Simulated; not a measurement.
# W3Se4S2: the cost of one run

Method: DFT PBE+U (U = 4 eV, J = 0.9 eV on W d), plane waves, PAW, no spin–orbit coupling unless a run says so.

### 1 The system as given

The structure is trigonal, space group P3m1 (No. 156). The conventional cell has a = 3.275 Å, b = 3.275 Å, c = 30.268 Å, α = 90.00°, β = 90.00°, γ = 120.00°. S (site symmetry 3m) has 3 W at 2.44 Å as nearest neighbours. Se (site symmetry 3m) has 3 W at 2.54 Å as nearest neighbours. W (site symmetry 3m) is surrounded by 6 S at 2.44 Å. W (site symmetry 3m) has 6 Se at 2.54 Å as nearest neighbours. Only part of the 9 independent sites is listed.

Structure file:

```
CELL_PARAMETERS angstrom
3.27518 0.00000 0.00000
-1.63759 2.83639 0.00000
0.00000 0.00000 30.26801
ATOMIC_POSITIONS crystal
S 0.33333 0.66667 0.06462
S 0.33333 0.66667 0.16667
Se 0.00000 0.00000 0.40313
Se 0.33333 0.66667 0.52214
Se 0.33333 0.66667 0.63452
Se 0.00000 0.00000 0.29081
W 0.00000 0.00000 0.11564
W 0.00000 0.00000 0.57834
W 0.33333 0.66667 0.34697
```

Magnetic order typed: ferromagnetic.

An earlier series on this cell reached its lowest free state from «random orbitals: fully mixed, first filling», perhaps among other starts (it ended without moments).

### 2 Random orbitals: single harmonics, second filling

input.yaml

```yaml
crystal:
  lattice:
    - [3.27518451, 0.0, 0.0]
    - [-1.63759225, 2.83639298, 0.0]
    - [0.0, 0.0, 30.26800505]
  atoms:
    - { symbol: S, position: [0.3333333333, 0.6666666667, 0.06462] }
    - { symbol: S, position: [0.3333333333, 0.6666666667, 0.16667] }
    - { symbol: Se, position: [0.0, 0.0, 0.403131] }
    - { symbol: Se, position: [0.3333333333, 0.6666666667, 0.52214] }
    - { symbol: Se, position: [0.3333333333, 0.6666666667, 0.634522] }
    - { symbol: Se, position: [0.0, 0.0, 0.290807] }
    - { symbol: W, position: [0.0, 0.0, 0.115643], spin: 0.3 }
    - { symbol: W, position: [0.0, 0.0, 0.578338], spin: 0.3 }
    - { symbol: W, position: [0.3333333333, 0.6666666667, 0.346969], spin: 0.3 }
basis:
  ecutwfc: 420
  ecutrho_ratio: 4
kpoints:
  mp_grid: { grid: [7, 7, 1] }
hamiltonian:
  xc: pbe
  hubbard:
    sites:
      - { site: 6, l: d, u: 4.0, j: 0.9, starting_ns: [{ spin: up, occupation_matrix: s6up }, { spin: down, occupation_matrix: s6down }] }
      - { site: 7, l: d, u: 4.0, j: 0.9, starting_ns: [{ spin: up, occupation_matrix: s7up }, { spin: down, occupation_matrix: s7down }] }
      - { site: 8, l: d, u: 4.0, j: 0.9, starting_ns: [{ spin: up, occupation_matrix: s8up }, { spin: down, occupation_matrix: s8down }] }
    occupation_matrices:
      s6up:
        matrix:
          - [0.02, 0.0, 0.0, 0.0, 0.0]
          - [0.0, 0.02, 0.0, 0.0, 0.0]
          - [0.0, 0.0, 0.97, 0.0, 0.0]
          - [0.0, 0.0, 0.0, 0.02, 0.0]
          - [0.0, 0.0, 0.0, 0.0, 0.02]
      s6down:
        matrix:
          - [0.02, 0.0, 0.0, 0.0, 0.0]
          - [0.0, 0.02, 0.0, 0.0, 0.0]
          - [0.0, 0.0, 0.02, 0.0, 0.0]
          - [0.0, 0.0, 0.0, 0.97, 0.0]
          - [0.0, 0.0, 0.0, 0.0, 0.02]
      s7up:
        matrix:
          - [0.02, 0.0, 0.0, 0.0, 0.0]
          - [0.0, 0.02, 0.0, 0.0, 0.0]
          - [0.0, 0.0, 0.97, 0.0, 0.0]
          - [0.0, 0.0, 0.0, 0.02, 0.0]
          - [0.0, 0.0, 0.0, 0.0, 0.02]
      s7down:
        matrix:
          - [0.02, 0.0, 0.0, 0.0, 0.0]
          - [0.0, 0.02, 0.0, 0.0, 0.0]
          - [0.0, 0.0, 0.02, 0.0, 0.0]
          - [0.0, 0.0, 0.0, 0.97, 0.0]
          - [0.0, 0.0, 0.0, 0.0, 0.02]
      s8up:
        matrix:
          - [0.02, 0.0, 0.0, 0.0, 0.0]
          - [0.0, 0.02, 0.0, 0.0, 0.0]
          - [0.0, 0.0, 0.97, 0.0, 0.0]
          - [0.0, 0.0, 0.0, 0.02, 0.0]
          - [0.0, 0.0, 0.0, 0.0, 0.02]
      s8down:
        matrix:
          - [0.02, 0.0, 0.0, 0.0, 0.0]
          - [0.0, 0.02, 0.0, 0.0, 0.0]
          - [0.0, 0.0, 0.02, 0.0, 0.0]
          - [0.0, 0.0, 0.0, 0.97, 0.0]
          - [0.0, 0.0, 0.0, 0.0, 0.02]
    ns_hold: { iters: 5 }
scf:
  occupations: { method: gaussian, width: 0.05 }
  lower_state_search: "off"
  max_iter: 150
output:
  forces: true
  stress: true
  eigenvalues: true
  populations: true
  hubbard: { sites: [{ site: 6, l: d }, { site: 7, l: d }, { site: 8, l: d }] }
magnetization:
  spin_polarized: true
```

The typed matrices put 0.97 on the chosen orbitals and 0.02 on the others, and are held for 5 cycles.

Started as:

```
$ dft run input.yaml --threads 4 --pin off --max-ram 6144MiB --backend cpu --events-out ev --progress --plain --runs-dir out
```

What time and memory should one allow on 4 threads of Arm Neoverse V1, shared host?

About 1.7 min, with a peak of 1.1 GiB.
